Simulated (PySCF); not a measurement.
# H₁₂RhO₆ (+3): NMR shieldings

What do calculations give for the NMR shieldings of H₁₂RhO₆ (+3) (`[OH2]->[Rh+3](<-[OH2])(<-[OH2])(<-[OH2])(<-[OH2])<-[OH2]`)?

Computed with PySCF 2.14.0 and routines of our own; the level stands in each step. Atoms count from 0.

## 1. The starting structure

19 atoms, charge 3, multiplicity 1; geometry from: GFN2-xTB.

## 2. Geometry optimisation at PBE0-D3(BJ)/def2-SVP

The job: settings as JSON, then the geometry in Å.

```
{"job": {"xc": "PBE0", "basis": "def2-SVP", "d3": "d3bj", "grid": 1, "maxiter": 30, "kind": "geom"}, "charge": 3, "multiplicity": 1}
Rh    -0.018650    -0.006080     0.009600
O     -0.055030     0.101630     2.039440
H     -0.200330     0.985710     2.418690
H      0.643620    -0.325020     2.562720
O     -0.143230    -0.176800    -2.029520
H      0.029170    -1.045440    -2.429320
H      0.117700     0.510120    -2.661700
O      2.034840    -0.028640     0.062720
H      2.502560     0.630600     0.602680
H      2.557790    -0.153320    -0.746300
O     -2.050350     0.057890    -0.002750
H     -2.550700    -0.256480     0.769240
H     -2.503250    -0.247380    -0.807470
O     -0.126670     2.034940     0.031260
H     -1.031720     2.390060    -0.025290
H      0.437360     2.598590    -0.523030
O      0.072170    -2.048060     0.016420
H     -0.631920    -2.562050     0.445920
H      0.916630    -2.460280     0.266680
```

Launch:

```bash
OMP_NUM_THREADS=1 python heavy_run.py task.json out
```

The driver reads the jobs from task.json and runs them one after another.

The program printed:

```text
step   0  E = -567.17001372  max force = 0.010889
step   1  E = -567.17172946  max force = 0.003316
step   2  E = -567.17244045  max force = 0.004027
step   3  E = -567.17310141  max force = 0.004059
step   4  E = -567.17370361  max force = 0.002972
step   5  E = -567.17410914  max force = 0.001085
step   6  E = -567.17428293  max force = 0.001128
step   7  E = -567.17436619  max force = 0.000782
step   8  E = -567.17444038  max force = 0.000756
step   9  E = -567.17456001  max force = 0.001459
step  10  E = -567.17470781  max force = 0.002379
step  11  E = -567.17482696  max force = 0.002178
step  12  E = -567.17489294  max force = 0.001203
step  13  E = -567.17493249  max force = 0.000917
step  14  E = -567.17495015  max force = 0.000984
step  15  E = -567.17497347  max force = 0.001261
step  16  E = -567.17498612  max force = 0.000828
step  17  E = -567.17498946  max force = 0.000288
optimisation converged
```

Run time: 5.8 min. Hardware: 1 thread of Arm Neoverse V1, shared host; peak memory 0.75 GiB.

Step by step:

```
step  energy from step 0 (eV)  largest force component (eV/Å)
   0                   0.0000                          0.5599
   1                  -0.0467                          0.1705
   2                  -0.0660                          0.2071
   3                  -0.0840                          0.2087
   4                  -0.1004                          0.1528
   5                  -0.1114                          0.0558
   6                  -0.1162                          0.0580
   7                  -0.1184                          0.0402
   8                  -0.1205                          0.0389
   9                  -0.1237                          0.0750
  10                  -0.1277                          0.1223
  11                  -0.1310                          0.1120
  12                  -0.1328                          0.0619
  13                  -0.1338                          0.0472
  14                  -0.1343                          0.0506
  15                  -0.1350                          0.0648
  16                  -0.1353                          0.0426
  17                  -0.1354                          0.0148
```

Distances of close pairs at the start and the end, largest changes first:

```csv
bond,before (Å),after (Å),change (Å)
Rh0–O4,2.050,2.032,-0.018
Rh0–O7,2.054,2.038,-0.016
Rh0–O13,2.044,2.034,-0.010
Rh0–O16,2.044,2.035,-0.009
O4–H6,0.969,0.976,+0.007
O13–H15,0.971,0.977,+0.006
O7–H9,0.971,0.977,+0.005
O4–H5,0.972,0.977,+0.005
```

The next job starts from the end point, and lists it.

```csv
at the end point,value
"rotational constants (GHz, main isotopes)","1.625, 1.562, 1.508"
```

## 3. NMR shieldings: PBE0/pcJ-1 Rh:dyall-v2z, spin-free

The job: settings as JSON, then the geometry in Å.

```
{"job": {"xc": "PBE0", "basis": {"default": "pcJ-1", "Rh": "dyall-v2z"}, "rel": "sf", "two": true, "kind": "hnmr"}, "charge": 3, "multiplicity": 1}
Rh    -0.002454     0.001425     0.002731
O     -0.087384     0.333565     2.004886
H     -0.081696     1.234804     2.382889
H      0.134503    -0.312038     2.702986
O     -0.034205    -0.344348    -1.999040
H      0.121786    -1.228788    -2.383803
H     -0.016723     0.328645    -2.705953
O      2.035259     0.049206     0.013552
H      2.571474     0.405981     0.748021
H      2.578826     0.052693    -0.798078
O     -2.031378    -0.040543    -0.014583
H     -2.571523    -0.078917     0.799298
H     -2.548257    -0.397795    -0.763207
O     -0.178340     2.016671    -0.206427
H     -1.044023     2.427119    -0.402469
H      0.531717     2.620133    -0.499177
O      0.164178    -2.015667     0.211221
H     -0.560408    -2.611547     0.483895
H      1.018637    -2.440609     0.423247
```

Method: PBE0/pcJ-1 Rh:dyall-v2z GIAO NMR shielding, X2C without spin-orbit coupling but with the spin-dependent field terms, Gaussian nuclei, gas phase.

The program printed:

```text
spin-free SCF
coarse grid: 68920 points
cycle   1  E = -5237.1033873847  dE =  4.563e+00  |g| = 3.919e+00  |ddm| = 5.592e+00
cycle   2  E = -5225.9430926517  dE =  1.116e+01  |g| = 1.077e+01  |ddm| = 9.569e+00
cycle   3  E = -5235.3017569350  dE = -9.359e+00  |g| = 5.123e+00  |ddm| = 6.436e+00
cycle   4  E = -5237.4399881949  dE = -2.138e+00  |g| = 3.749e+00  |ddm| = 2.917e+00
cycle   5  E = -5240.6065854534  dE = -3.167e+00  |g| = 7.686e-01  |ddm| = 2.334e+00
cycle   6  E = -5240.6415325928  dE = -3.495e-02  |g| = 7.280e-01  |ddm| = 7.624e-01
cycle   7  E = -5240.7241413532  dE = -8.261e-02  |g| = 1.280e-01  |ddm| = 3.149e-01
cycle   8  E = -5240.7262553584  dE = -2.114e-03  |g| = 6.664e-02  |ddm| = 5.477e-02
cycle   9  E = -5240.7267125344  dE = -4.572e-04  |g| = 4.044e-02  |ddm| = 2.881e-02
cycle  10  E = -5240.7269725738  dE = -2.600e-04  |g| = 1.041e-02  |ddm| = 2.368e-02
cycle  11  E = -5240.7269861105  dE = -1.354e-05  |g| = 4.344e-03  |ddm| = 5.727e-03
cycle  12  E = -5240.7269890125  dE = -2.902e-06  |g| = 8.937e-04  |ddm| = 2.337e-03
final grid: 145936 points
cycle  13  E = -5240.7271306685  dE = -1.464e-06  |g| = 2.094e-03  |ddm| = 2.037e-03
cycle  14  E = -5240.7271304210  dE =  2.474e-07  |g| = 1.739e-03  |ddm| = 1.260e-03
cycle  15  E = -5240.7271307846  dE = -3.636e-07  |g| = 8.531e-04  |ddm| = 1.061e-03
cycle  16  E = -5240.7271308764  dE = -9.180e-08  |g| = 3.720e-04  |ddm| = 4.736e-04
cycle  17  E = -5240.7271308937  dE = -1.727e-08  |g| = 3.478e-05  |ddm| = 1.798e-04
cycle  18  E = -5240.7271308940  dE = -2.829e-10  |g| = 9.714e-06  |ddm| = 2.217e-05
converged SCF energy = -5240.7271308940
two-component SCF
cycle   1  E = -5240.7271308939  dE = -5.241e+03  |FDS-SDF| = 9.714e-06
cycle   2  E = -5240.7271308939  dE = -9.095e-12  |FDS-SDF| = 1.217e-05
converged, E = -5240.7271308939

Field gradients (au) and densities at the nuclei (bohr^-3)
atom        Vxx        Vyy        Vzz        centre      nuclear mean
  0 Rh    -0.0225    -0.0767     0.0992     119189.070     116855.497
  1 O      0.7871     1.2063    -1.9934        310.376        310.366
  2 H     -0.1556    -0.2256     0.3812          0.415          0.415
  3 H     -0.1563    -0.2282     0.3845          0.416          0.416
  4 O      0.8017     1.2201    -2.0217        310.355        310.345
  5 H     -0.1555    -0.2267     0.3822          0.415          0.415
  6 H     -0.1561    -0.2293     0.3854          0.416          0.416
  7 O      0.7612     1.1997    -1.9609        310.396        310.386
  8 H     -0.1560    -0.2270     0.3830          0.416          0.416
  9 H     -0.1562    -0.2268     0.3831          0.417          0.417
 10 O      0.7598     1.1797    -1.9394        310.413        310.403
 11 H     -0.1563    -0.2240     0.3803          0.415          0.415
 12 H     -0.1565    -0.2245     0.3810          0.415          0.415
 13 O      0.7560     1.1845    -1.9405        310.412        310.402
 14 H     -0.1555    -0.2235     0.3790          0.415          0.415
 15 H     -0.1570    -0.2264     0.3834          0.416          0.416
 16 O      0.7568     1.1867    -1.9435        310.410        310.400
 17 H     -0.1562    -0.2264     0.3826          0.416          0.416
 18 H     -0.1562    -0.2242     0.3804          0.416          0.416
without picture change
  0 Rh                           0.0811                    239921.855

Core orbital energies (eV)
atom   shell        mean    spread
  0 Rh 1s       -23103.403   0.000
  0 Rh 2s        -3385.311   0.000
  0 Rh 3s         -628.312   0.000
  0 Rh 4s         -104.380   0.000
  0 Rh 2p1/2     -3035.142   0.000
  0 Rh 2p3/2     -3035.133   0.005
  0 Rh 3p1/2      -512.242   0.000
  0 Rh 3p3/2      -512.221   0.011
  0 Rh 4p1/2       -70.918   0.000
  0 Rh 4p3/2       -70.855   0.036
  0 Rh 3d3/2      -326.219   0.003
  0 Rh 3d5/2      -326.206   0.008

Shielding tensors (ppm)
atom      isotropic    diamagn.    paramagn.     s11        s22        s33       span
  0 Rh   -12263.07     4121.29   -16384.36  -12473.61  -12175.90  -12139.71     333.90
  1 O       454.96      383.78       71.18     304.30     366.63     693.95     389.66
  2 H        28.47       25.91        2.56      17.74      20.81      46.85      29.12
  3 H        28.19       26.05        2.14      17.76      20.48      46.34      28.58
  4 O       455.58      384.13       71.45     305.67     364.76     696.31     390.64
  5 H        28.49       25.97        2.52      17.87      20.74      46.87      29.01
  6 H        28.21       26.10        2.11      17.81      20.43      46.38      28.58
  7 O       452.63      383.53       69.10     303.92     376.56     677.40     373.47
  8 H        28.23       26.07        2.16      17.76      20.73      46.20      28.44
  9 H        28.28       26.09        2.19      17.72      20.84      46.27      28.56
 10 O       448.26      383.28       64.98     302.09     362.63     680.05     377.96
 11 H        28.16       25.82        2.34      17.48      20.82      46.17      28.69
 12 H        28.20       25.84        2.36      17.55      20.78      46.27      28.73
 13 O       448.90      383.30       65.60     301.74     367.59     677.39     375.64
 14 H        28.28       25.84        2.44      17.46      20.91      46.47      29.01
 15 H        27.98       26.05        1.93      17.51      20.56      45.87      28.36
 16 O       449.19      383.32       65.87     302.07     368.70     676.80     374.72
 17 H        28.00       25.98        2.02      17.51      20.55      45.93      28.42
 18 H        28.28       25.95        2.34      17.51      20.93      46.40      28.89
```

It took 11 min on 1 thread of Arm Neoverse V1, shared host; peak memory 2.8 GiB.

Orbitals, density, ELF and potential are computed afterwards from the orbital file.

Frontier orbitals at PBE0/dyall-v2z+pcJ-1, with the share of their density that lies nearest to each atom:

| orbital | energy (eV) | lies on |
| --- | --- | --- |
| HOMO | -22.37 | Rh0 55 %; O1, O4 about 15 % each |
| LUMO | -16.71 | Rh0 69 % |

ELF in a plane through or near 4 of the atoms.

Ten even steps from '0' (0.00) to '9' (0.99):
```
0000000000000000000000000000
0000000000000000000000000000
0000000000000000000000000000
0000000000000000000000000000
0000000000000014531000000000
0000000000000068985000000000
0000000220000069996210000000
0000047885320015787520000000
0000158998874002677630000000
0000025774685100122100000000
0000012688772000000000000000
0000002567640024567751000000
0000000111100167899983000000
0000000000000156655540000000
0000000000000167641000000000
0000000000000057631000000000
0000000000000001100000000000
0000000000000000000000000000
0000000000000000000000000000
0000000000000000000000000000
```
The map spans 9.5 Å across and 9.9 Å up, centred on the molecule. Atoms in the plane (x, y in Å): H3 (0.9, 2.0), H11 (1.7, -1.2), O16 (-1.4, 0.1), H18 (-2.1, 0.8).

log10 of the density (e/Å³) in the same plane.

Ten even steps from ' ' (-4.0) to '@' (0.9):
```
                                                        
                                                        
                                                        
                            ..::::::::..                
                        ..::--========--::..            
              ..........::==++**####**++==--..          
        ..::----====------==**##%%%%##**++--::..        
        ::==++********++++++**##%%%%##**++==--..        
      ..--++**%%%%%%%%##**++++****##****++--::..        
      ..--++**##%%@@@@%%##**++++++++++++==::..          
      ..--==++##%%@@@@%%****++++++++++++==::..          
        ::--==**######**++++****######**++--::..        
        ..::--====++++====++**##%%%%%%##**==--..        
            ..::::::::--==++**########**++--::..        
                    ....--==****##****++==::..          
                        ::--==++++++==--::              
                          ..--------::..                
                                                        
                                                        
                                                        
```
The map spans 9.5 Å across and 9.9 Å up, centred on the molecule. Atoms in the plane (x, y in Å): H3 (0.9, 2.0), H11 (1.7, -1.2), O16 (-1.4, 0.1), H18 (-2.1, 0.8).

On the surface of density 0.002 e/bohr³ the electrostatic potential runs from 11.58 V near O13 to 14.61 V near H8.

(Part 1 of 2 ends here.)
